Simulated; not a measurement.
**H₂ on a two-dimensional sheet of Te₂Mo of the 1H type: a line through an energy map**

How does the energy of H₂ on a two-dimensional sheet of Te₂Mo of the 1H type (12 atoms of substrate and one adsorbate in a 2 × 2 cell) vary with height of the H2 axis above the plane of Te5, at distance H13-H14 = 1.495 Å?

Program: an electronic-structure code. Level of theory: DFT PBE+D3(BJ), scalar-relativistic, plane waves, PAW. These are calculated values, not measurements.

13 further runs of the same task are left out: 13 set aside as unsound or not needed.

## 1. The system as given

It takes space group Cm (No. 8, monoclinic). Conventional cell: a = 12.140 Å, b = 7.009 Å, c = 21.633 Å, α = 90.00°, β = 90.00°, γ = 90.00°. Mo (site symmetry m) has 6 Te at 2.72 Å and 2 H at 2.88 Å as nearest neighbours. Mo (site symmetry 1) is surrounded by 6 Te at 2.72 Å. Around Mo (site symmetry m) lie 6 Te at 2.72 Å. Te (site symmetry m) has 3 Mo at 2.72 Å as nearest neighbours. Te (site symmetry 1) is surrounded by 1 H at 1.27 Å. Te (site symmetry 1) is surrounded by 3 Mo at 2.72 Å. Only part of the 10 independent sites is listed.

As a file:

```
CELL_PARAMETERS angstrom
7.00876 0.00000 0.00000
-3.50438 6.06977 0.00000
0.00000 0.00000 21.63349
ATOMIC_POSITIONS crystal
Mo 0.00000 0.00000 0.26888
Mo 0.00000 0.50000 0.26888
Mo 0.50000 0.00000 0.26888
Mo 0.50000 0.50000 0.26888
Te 0.16667 0.33333 0.35286
Te 0.16667 0.83333 0.35286
Te 0.66667 0.33333 0.35286
Te 0.66667 0.83333 0.35286
Te 0.16667 0.33333 0.18490
Te 0.16667 0.83333 0.18490
Te 0.66667 0.33333 0.18490
Te 0.66667 0.83333 0.18490
H 0.81001 0.83333 0.38845
H 0.02332 0.83333 0.38845
```

This is the geometry of the first run shown, built on a cell relaxed beforehand with the same method.

## 2. The scan

Atoms count from 1 in the order of the input.

H2 lies flat over one site of a rigid substrate while its bond length and height are varied.

First coordinate, distance H13-H14: 8 values from 0.650 to 2.650 Å. Second coordinate, height of the H2 axis above the plane of Te5: 9 values from 0.45 to 3.60 Å.

Nothing else is relaxed. Points are written as (first, second).

## 3. Grid point (1.495 Å, 0.77 Å)

A dipole layer in the vacuum cancels the field that periodic copies would set up if the slab's two faces differ.

The input, input.yaml:

```yaml
crystal:
  lattice:
    - [7.0087633048, 0.0, 0.0]
    - [-3.5043816524, 6.069767071, 0.0]
    - [0.0, 0.0, 21.6334866944]
  atoms:
    - { symbol: Mo, position: [0.0, 0.0, 0.2688768311] }
    - { symbol: Mo, position: [0.0, 0.5, 0.2688768311] }
    - { symbol: Mo, position: [0.5, 0.0, 0.2688768311] }
    - { symbol: Mo, position: [0.5, 0.5, 0.2688768311] }
    - { symbol: Te, position: [0.1666666667, 0.3333333333, 0.352855127] }
    - { symbol: Te, position: [0.1666666667, 0.8333333333, 0.352855127] }
    - { symbol: Te, position: [0.6666666667, 0.3333333333, 0.352855127] }
    - { symbol: Te, position: [0.6666666667, 0.8333333333, 0.352855127] }
    - { symbol: Te, position: [0.1666666667, 0.3333333333, 0.1848985352] }
    - { symbol: Te, position: [0.1666666667, 0.8333333333, 0.1848985352] }
    - { symbol: Te, position: [0.6666666667, 0.3333333333, 0.1848985352] }
    - { symbol: Te, position: [0.6666666667, 0.8333333333, 0.1848985352] }
    - { symbol: H, position: [0.8100144703, 0.8333333333, 0.388448095] }
    - { symbol: H, position: [1.023318863, 0.8333333333, 0.388448095] }
basis:
  ecutwfc: 420
kpoints:
  mp_grid: { grid: [6, 6, 1] }
hamiltonian:
  xc: pbe
  dispersion: d3bj
scf:
  occupations: { method: gaussian, width: 0.05 }
output:
  forces: true
  eigenvalues: true
efield:
  axis: 3
  dipole_correction: true
  ramp_width: 0.04
```

Launch:

```bash
$ dft run input.yaml --threads 4 --pin off --max-ram 12288MiB --backend cpu --events-out ev --progress --plain --runs-dir out
```

Output (excerpt; [...] marks lines left out):

```text
Warning: RAYON_NUM_THREADS=4 ignored (pool sized by the plan → 4); use --threads N
[...]
Pseudopotentials: kind: paw
Pseudopotential: Mo, paw, valence charge 14, recommended cutoff 420 eV (normal), Mo.paw
Pseudopotential: Te, paw, valence charge 16, recommended cutoff 420 eV (normal), Te.paw
Pseudopotential: H, paw, valence charge 1, recommended cutoff 420 eV (normal), H.paw
Functional definition: PBE
[...]
Crystal: 14 atoms, lattice volume = 920.322 Å³
Basis set: ecut = 420 eV, 18007 PW (Γ), exchange–correlation on 96×96×300 points (8 copies of the dense FFT grid, shifted against one another)
Bands: 112, of which v1, the nominal top of the filled ones, is band 93 counted from 1 (92 counted from 0)
[...]
Fermi energy:    2.075183 eV
Dipole field:    D = 0.028794 V/Å  (p = 0.146448 e·Å, saw-weighted, corrected)
Work function:   Φ+ = 3.2085 eV   Φ− = 3.8314 eV
Levels:          The Fermi level and band energies are counted from a zero that moves with the ramp; work functions are not
[...]
--- Forces (eV/Å), atoms counted from 1 ---
  atom   1  Mo    -0.00000000     0.38288708    -0.99178435
  atom   2  Mo    -0.07463108    -0.00702697     0.20727691
  atom   3  Mo    -0.00000000     0.58022057    -1.44483284
  atom   4  Mo     0.07463108    -0.00702697     0.20727691
  atom   5  Te     0.00000000    -0.06413433     0.10484208
  atom   6  Te    13.58226773    -0.29032593   -10.03518443
  atom   7  Te     0.00000000     0.11595162     0.10323992
  atom   8  Te   -13.58226773    -0.29032593   -10.03518443
[...]
--- Band table (eV; the first three rows and the last of 13) ---
[...]
```

Wall time 24 s (4 threads of Intel Xeon Platinum 8488C (Sapphire Rapids), shared host); peak memory 2.5 GiB.

This gives work function 3.21 eV (top face), 3.83 eV (bottom face); dipole along +c 0.146 e·Å per cell.

## 4. Point (1.495 Å, 1.09 Å)

input.yaml: that of step 3 with these lines changed.

```diff
@@ -18,4 +18,4 @@
     - { symbol: Te, position: [0.6666666667, 0.8333333333, 0.1848985352] }
-    - { symbol: H, position: [0.8100144703, 0.8333333333, 0.388448095] }
-    - { symbol: H, position: [1.023318863, 0.8333333333, 0.388448095] }
+    - { symbol: H, position: [0.8100144703, 0.8333333333, 0.4032399778] }
+    - { symbol: H, position: [1.023318863, 0.8333333333, 0.4032399778] }
 basis:
```

Launch:

```bash
$ dft run input.yaml --threads 4 --pin off --max-ram 12288MiB --backend cpu --events-out ev --progress --plain --runs-dir out
```

Output:

```text
Warning: RAYON_NUM_THREADS=4 ignored (pool sized by the plan → 4); use --threads N
Engine: dft, x86_64-unknown-linux-gnu
[... 5 set-up lines as earlier in the session ...]
  parameter kappa = 0.804
  parameter beta = 0.06672455060314922
  exchange = pbe_x(kappa = kappa, mu = beta*pi^2/3)
  correlation = pbe_c(beta = beta)
Crystal: 14 atoms, lattice volume = 920.322 Å³
Basis set: ecut = 420 eV, 18007 PW (Γ), exchange–correlation on 96×96×300 points (8 copies of the dense FFT grid, shifted against one another)
Bands: 112, of which v1, the nominal top of the filled ones, is band 93 counted from 1 (92 counted from 0)
Symmetry: 2 space group operations
Space group: Cm (ITA 8), of the structure as read, at distance tolerance 9.7e-5 Å
k-points: 13 of 36 (time reversal used)
Non-local potential: Mo, projectors of the file, l = 0: 3, l = 1: 2, l = 2: 2, l = 3: 1
Non-local potential: Te, projectors of the file, l = 0: 2, l = 1: 2, l = 2: 2, l = 3: 2
Non-local potential: H, projectors of the file, l = 0: 2, l = 1: 1
PAW form: soft (Blöchl's): semilocal exchange-correlation on the pseudo side does not see the compensation charge
PAW one-centre angular grid: Mo, 590 points (default); XC on 64 Gauss nodes
PAW one-centre angular grid: Te, 590 points (default); XC on 64 Gauss nodes
PAW one-centre angular grid: H, 110 points (default); XC on 64 Gauss nodes
Initial density: superposition of atomic densities (neutral atoms: chi_scale 0, normalization atom), corrected by the library's trained network
Initial wavefunctions: pseudopotential atomic-orbital guess
Functional: x = pbe(κ = 0.804, μ = 0.2195149727645171), c = pbe(β = 0.06672455060314922)
SCF iter   1: F=—  HF=-75698.843988 eV  |F-HF|=—  |Δ(HF+E_count)|=         —  Δρ=4.66e-3  dr2=2.94e-1  ethr=1.77e-3  p=0.072 e·Å  D=1.41e-2 V/Å  ΔV_dip=-0.30 eV  dr2_dipole=6.85e-4  V_vac-E_F(+/−)=3.77/4.07 eV  ⟨swp⟩=9.2  Hψ=6292  notcnv=0  defer=9
efield: sawtooth ramp at fractional position 0.7741 (placed from the atoms, in the widest stretch of the axis that holds none; the zero of the levels goes with the place), width 0.0400; the density the first Hamiltonian is built on has a dipole p = 0.072 e·Å; the dipole correction subtracts the counter field D = 1.41e-2 V/Å, which shifts the + side's vacuum level by -0.30 eV against the − side's; the planar-averaged density in the ramp window peaks in size at 2.6e-5 e/Å³
preconditioner: auto → LDOS  [insulator: Δε(μ)=0.072 eV  Ē_g=7.284 eV  σ=0.050 eV  W_gap=0.69  n_scr=140 (ndim 8)  ℏωp=10.5 eV  f_vac=0.649  D(μ)=0.87/eV (n_scr^D=2)  ε∞_Penn≈3.1  β→1.0]
SCF iter   2: F=—  HF=-75698.840739 eV  |F-HF|=—  |Δ(HF+E_count)|=   3.25e-3  Δρ=2.34e-3  dr2=1.47e-1  ethr=1.58e-4  p=0.116 e·Å  D=2.29e-2 V/Å  ΔV_dip=-0.49 eV  dr2_dipole=4.87e-3  V_vac-E_F(+/−)=3.33/3.83 eV  ⟨swp⟩=3.0  Hψ=3015  notcnv=0  defer=153
SCF iter   3: F=—  HF=-75698.825253 eV  |F-HF|=—  |Δ(HF+E_count)|=   1.55e-2  Δρ=9.99e-4  dr2=4.40e-2  ethr=7.88e-5  p=0.097 e·Å  D=1.91e-2 V/Å  ΔV_dip=-0.41 eV  dr2_dipole=4.70e-3  V_vac-E_F(+/−)=3.38/3.79 eV  ⟨swp⟩=3.0  Hψ=1902  notcnv=0  defer=153
SCF iter   4: F=—  HF=-75698.820465 eV  |F-HF|=—  |Δ(HF+E_count)|=   4.79e-3  Δρ=4.02e-4  dr2=4.66e-3  ethr=2.37e-5  p=0.114 e·Å  D=2.25e-2 V/Å  ΔV_dip=-0.49 eV  dr2_dipole=5.10e-4  V_vac-E_F(+/−)=3.36/3.85 eV  ⟨swp⟩=2.0  Hψ=1638  notcnv=0  defer=153
SCF iter   5: F=—  HF=-75698.819920 eV  |F-HF|=—  |Δ(HF+E_count)|=   5.45e-4  Δρ=1.12e-4  dr2=2.65e-4  ethr=2.51e-6  p=0.111 e·Å  D=2.18e-2 V/Å  ΔV_dip=-0.47 eV  dr2_dipole=5.63e-6  V_vac-E_F(+/−)=3.35/3.82 eV  ⟨swp⟩=2.5  Hψ=1803  notcnv=0  defer=153
SCF iter   6: F=—  HF=-75698.819901 eV  |F-HF|=—  |Δ(HF+E_count)|=   1.92e-5  Δρ=3.57e-5  dr2=2.04e-5  ethr=1.43e-7  p=0.112 e·Å  D=2.20e-2 V/Å  ΔV_dip=-0.48 eV  dr2_dipole=1.16e-6  V_vac-E_F(+/−)=3.35/3.83 eV  ⟨swp⟩=2.9  Hψ=1771  notcnv=0  defer=153
SCF iter   7: F=—  HF=-75698.820098 eV  |F-HF|=—  |Δ(HF+E_count)|=   1.97e-4  Δρ=1.51e-5  dr2=3.49e-6  ethr=1.10e-8  p=0.112 e·Å  D=2.19e-2 V/Å  ΔV_dip=-0.47 eV  dr2_dipole=2.30e-7  V_vac-E_F(+/−)=3.35/3.83 eV  ⟨swp⟩=2.0  Hψ=1938  notcnv=0  defer=153
SCF iter   8: F=—  HF=-75698.820102 eV  |F-HF|=—  |Δ(HF+E_count)|=   3.74e-6  Δρ=4.66e-6  dr2=1.81e-7  ethr=1.88e-9  p=0.111 e·Å  D=2.19e-2 V/Å  ΔV_dip=-0.47 eV  dr2_dipole=5.41e-9  V_vac-E_F(+/−)=3.35/3.83 eV  ⟨swp⟩=2.0  Hψ=1787  notcnv=0  defer=153
SCF iter   9: F=-75698.820102 eV  HF=-75698.820102 eV  |F-HF|=8.71e-8  |Δ(HF+E_count)|=   5.58e-7  Δρ=1.46e-6  dr2=2.13e-8  ethr=5.38e-11  p=0.111 e·Å  D=2.19e-2 V/Å  ΔV_dip=-0.47 eV  dr2_dipole=9.26e-10  V_vac-E_F(+/−)=3.35/3.83 eV  ⟨swp⟩=17.3  Hψ=7144  notcnv=0
SCF 1 converged in 9 iterations: F = -75698.820102 eV  dr2 = 2.13e-8
SCF converged after 9 iterations
Free energy (F): -75698.820102 eV
Harris-Foulkes:  -75698.820102 eV  (|F-HF|=8.71e-8)
Internal energy: -75698.818027 eV  (E = F + TS)
E sigma→0 (E₀):  -75698.819064 eV
Entropy (-TS):   -0.002076 eV (-0.148 meV/atom)
Fermi energy:    2.021458 eV
Dipole field:    D = 0.021880 V/Å  (p = 0.111284 e·Å, saw-weighted, corrected)
Work function:   Φ+ = 3.3526 eV   Φ− = 3.8260 eV
Levels:          The Fermi level and band energies are counted from a zero that moves with the ramp; work functions are not
--- Per-component energies (eV) ---
  E_band       = -4403.053332
  E_kinetic    = 3254.586737
  E_local      = -158158.898493  (includes V_loc(G=0)·N_el)
  E_nonlocal   = -1899.260905
  E_hartree    = 78901.012892
  E_xc         = -1751.186628
  E_vxc        = -1779.229371  (∫ρ·V_xc dr)
  E_paw        = -50110.746018  (= ΣΔE_a)
  E_vpaw       = -3624.386008  (= ΣTr[D̂ρ^β])
  E_aug_tail   = -0.004118  (compensation charges beyond the density's cutoff)
  E_efield     = 0.001217  (sawtooth field / dipole correction)
  E_vefield    = 2.093246  (∫n·V_field dr)
  E_ewald      = 54070.676936
  E_disp       = -4.999647  (pairwise vdW)
  E_smearing   = -0.002076  (= −TS)
  E_closure    = -0.000000  (closes the sum)
  Σ components = -75698.820102   (vs F -75698.820102, Δ=0.00e0)
--- Forces (eV/Å), atoms counted from 1 ---
  atom   1  Mo    -0.00000000    -0.15740822    -0.12922455
  atom   2  Mo    -0.10247312     0.03786725     0.22329203
  atom   3  Mo    -0.00000000     0.52236258    -1.31369224
  atom   4  Mo     0.10247312     0.03786725     0.22329203
  atom   5  Te     0.00000000    -0.06907977     0.06376295
  atom   6  Te     3.83047272    -0.12886040    -4.18041042
  atom   7  Te     0.00000000     0.04233548     0.14466961
  atom   8  Te    -3.83047272    -0.12886040    -4.18041042
  atom   9  Te    -0.00000000     0.03320982    -0.13273212
  atom  10  Te     0.01107842     0.09954774    -0.02195128
  atom  11  Te     0.00000000    -0.06382040     0.08554277
  atom  12  Te    -0.01107842     0.09954774    -0.02195128
  atom  13  H      4.34011426    -0.16235491     4.61990975
  atom  14  H     -4.34011426    -0.16235491     4.61990975
  max |Σ_I F_I| component: 6.58e-6 eV/Å
--- Band table (eV; the first three rows and the last of 13) ---
  k-point 0: bands = ["-59.6943", "-59.6893", "-59.5834", "-59.4516", "-36.2628", "-36.2526", "-36.1490", "-36.1458", "-36.1032", "-36.0884", "-36.0370", "-36.0301", "-36.0175", "-36.0113", "-35.6099", "-35.6085", "-35.5977", "-35.5903", "-35.5743", "-35.5723", "-35.5526", "-35.5518", "-35.5474", "-35.5461", "-35.5431", "-35.5396", "-35.5343", "-35.5225", "-35.5207", "-35.5145", "-35.5139", "-35.5117", "-35.5076", "-35.5059", "-35.4858", "-35.4823", "-35.4754", "-35.4738", "-35.4696", "-35.4692", "-35.4661", "-35.4458", "-35.4365", "-35.4329", "-33.8731", "-33.8371", "-33.8319", "-33.7960", "-33.7784", "-33.7180", "-33.6861", "-33.6765", "-33.6659", "-33.6402", "-33.5251", "-33.5161", "-12.4879", "-11.2118", "-10.8338", "-10.1343", "-9.6845", "-9.4862", "-9.4851", "-9.4167", "-6.4918", "-4.6792", "-4.6779", "-4.4536", "-4.2349", "-3.9399", "-3.8103", "-3.5674", "-2.9557", "-2.4082", "-1.8484", "-1.7607", "-1.3988", "-1.3086", "-1.2690", "-0.8829", "-0.8127", "-0.6644", "-0.6476", "-0.0788", "0.0397", "0.1285", "0.1328", "0.1724", "0.2705", "0.5334", "0.5800", "0.5963", "2.0048", "2.4067", "2.4613", "2.5399", "2.7391", "2.7447", "2.9984", "3.2271", "3.9446", "4.1063", "4.2010", "4.3049", "4.3733", "4.3986", "4.5261", "4.5824", "4.6050", "4.7680", "4.8372", "4.8865"]
  k-point 1: bands = ["-59.6943", "-59.6893", "-59.5835", "-59.4516", "-36.2628", "-36.2526", "-36.1490", "-36.1458", "-36.1032", "-36.0884", "-36.0369", "-36.0300", "-36.0174", "-36.0112", "-35.6096", "-35.6085", "-35.5977", "-35.5904", "-35.5737", "-35.5721", "-35.5525", "-35.5513", "-35.5471", "-35.5458", "-35.5423", "-35.5390", "-35.5352", "-35.5238", "-35.5214", "-35.5154", "-35.5138", "-35.5117", "-35.5075", "-35.5058", "-35.4857", "-35.4817", "-35.4756", "-35.4738", "-35.4704", "-35.4691", "-35.4662", "-35.4457", "-35.4369", "-35.4330", "-33.8713", "-33.8334", "-33.8315", "-33.7897", "-33.7736", "-33.7177", "-33.6907", "-33.6826", "-33.6675", "-33.6415", "-33.5259", "-33.5190", "-12.4296", "-11.1515", "-10.8419", "-10.2553", "-9.7057", "-9.6471", "-9.4959", "-9.4228", "-6.4499", "-4.5316", "-4.3569", "-4.3113", "-4.1767", "-3.8290", "-3.5587", "-3.5194", "-2.9495", "-2.3881", "-1.8744", "-1.7484", "-1.5170", "-1.4432", "-1.2104", "-0.9513", "-0.8657", "-0.7594", "-0.5927", "-0.3771", "-0.3225", "-0.0688", "-0.0600", "0.0956", "0.3171", "0.4321", "0.6021", "0.6279", "1.9481", "2.3168", "2.4769", "2.5647", "2.6878", "2.7172", "3.0970", "3.1897", "3.5114", "3.8216", "3.9397", "3.9955", "4.2360", "4.2475", "4.2766", "4.5426", "4.6028", "4.8556", "5.1376", "5.3523"]
  k-point 2: bands = ["-59.6942", "-59.6893", "-59.5835", "-59.4517", "-36.2628", "-36.2526", "-36.1489", "-36.1458", "-36.1032", "-36.0884", "-36.0368", "-36.0299", "-36.0174", "-36.0111", "-35.6092", "-35.6085", "-35.5979", "-35.5906", "-35.5725", "-35.5718", "-35.5524", "-35.5503", "-35.5461", "-35.5451", "-35.5398", "-35.5373", "-35.5372", "-35.5271", "-35.5231", "-35.5174", "-35.5136", "-35.5117", "-35.5072", "-35.5054", "-35.4855", "-35.4803", "-35.4761", "-35.4739", "-35.4721", "-35.4691", "-35.4664", "-35.4452", "-35.4378", "-35.4333", "-33.8677", "-33.8309", "-33.8258", "-33.7734", "-33.7615", "-33.7174", "-33.7021", "-33.6988", "-33.6709", "-33.6440", "-33.5276", "-33.5248", "-12.2934", "-11.0070", "-10.8580", "-10.4781", "-10.0069", "-9.7418", "-9.5169", "-9.4358", "-6.3530", "-4.2491", "-3.9684", "-3.9628", "-3.6230", "-3.5427", "-3.3860", "-3.0722", "-2.7734", "-2.3186", "-2.0266", "-1.9384", "-1.7106", "-1.6455", "-1.5064", "-1.2175", "-1.1403", "-1.0197", "-0.9290", "-0.6170", "-0.4501", "-0.2869", "-0.2083", "-0.0409", "0.2518", "0.2957", "0.5762", "0.6183", "1.8144", "2.1405", "2.3647", "2.4857", "2.7433", "2.7727", "2.8206", "3.0181", "3.1399", "3.1524", "3.2656", "3.4885", "4.0544", "4.2351", "4.4205", "4.5418", "4.7367", "5.1869", "5.7355", "5.7860"]
  k-point 12: bands = ["-59.6918", "-59.6917", "-59.5834", "-59.4517", "-36.2583", "-36.2569", "-36.1476", "-36.1470", "-36.0960", "-36.0952", "-36.0345", "-36.0326", "-36.0151", "-36.0138", "-35.6046", "-35.6031", "-35.5992", "-35.5975", "-35.5733", "-35.5692", "-35.5511", "-35.5492", "-35.5487", "-35.5467", "-35.5424", "-35.5398", "-35.5278", "-35.5266", "-35.5249", "-35.5216", "-35.5132", "-35.5108", "-35.5079", "-35.5056", "-35.4871", "-35.4807", "-35.4746", "-35.4731", "-35.4708", "-35.4691", "-35.4688", "-35.4455", "-35.4358", "-35.4353", "-33.8515", "-33.8483", "-33.7985", "-33.7747", "-33.7680", "-33.7525", "-33.6960", "-33.6833", "-33.6597", "-33.6509", "-33.5404", "-33.5213", "-12.0803", "-11.4097", "-10.6512", "-10.4205", "-10.0843", "-9.8238", "-9.8084", "-9.2899", "-5.7465", "-4.7093", "-3.9422", "-3.5791", "-3.5297", "-3.2798", "-3.0060", "-2.7512", "-2.5050", "-2.4498", "-2.3629", "-2.1417", "-1.9492", "-1.8906", "-1.8084", "-1.3884", "-1.2212", "-1.0706", "-0.9135", "-0.7179", "-0.4532", "-0.2940", "-0.2422", "-0.0469", "0.2659", "0.3125", "0.4892", "0.7208", "1.3847", "2.1802", "2.2624", "2.3071", "2.6073", "2.7548", "2.7888", "2.9208", "3.0105", "3.1269", "3.1514", "3.2229", "3.9619", "4.2659", "4.3570", "4.7495", "5.3634", "5.4824", "5.8045", "5.9415"]
```

It took 20 s on 4 threads of Intel Xeon Platinum 8488C (Sapphire Rapids), shared host; peak memory 2.6 GiB.

This gives work function 3.35 eV (top face), 3.83 eV (bottom face); gap on the mesh 0.06 eV, too small against the smearing to count; dipole along +c 0.111 e·Å per cell.

## 5. The run at (1.495 Å, 1.41 Å)

input.yaml: that of step 4 with these lines changed.

```diff
@@ -18,4 +18,4 @@
     - { symbol: Te, position: [0.6666666667, 0.8333333333, 0.1848985352] }
-    - { symbol: H, position: [0.8100144703, 0.8333333333, 0.4032399778] }
-    - { symbol: H, position: [1.023318863, 0.8333333333, 0.4032399778] }
+    - { symbol: H, position: [0.8100144703, 0.8333333333, 0.4180318606] }
+    - { symbol: H, position: [1.023318863, 0.8333333333, 0.4180318606] }
 basis:
```

Launch:

```bash
$ dft run input.yaml --threads 4 --pin off --max-ram 12288MiB --backend cpu --events-out ev --progress --plain --runs-dir out
```

Output (excerpt; [...] marks lines left out):

```text
Warning: RAYON_NUM_THREADS=4 ignored (pool sized by the plan → 4); use --threads N
[...]
[... 5 set-up lines as earlier in the session ...]
[...]
Crystal: 14 atoms, lattice volume = 920.322 Å³
[...]
  atom   1  Mo     0.00000000    -0.35215015     0.40583969
  atom   2  Mo    -0.10164280     0.03907987     0.11406486
  atom   3  Mo    -0.00000000     0.36722600    -1.02308775
  atom   4  Mo     0.10164280     0.03907987     0.11406486
  atom   5  Te     0.00000000    -0.01507541     0.08799956
  atom   6  Te     0.89066986    -0.07010214    -1.11883532
  atom   7  Te     0.00000000    -0.02267772     0.16154107
  atom   8  Te    -0.89066986    -0.07010214    -1.11883532
[...]
--- Band table (eV; the first three rows and the last of 13) ---
[...]
```

Run time: 35 s. Hardware: 4 threads of Intel Xeon Platinum 8488C (Sapphire Rapids), shared host; peak memory 2.7 GiB.

Read from this run: gap on the mesh 0.35 eV (a mesh can miss band crossings, so it may be none); dipole along +c 0.031 e·Å per cell.

[end of part 1 of 3]
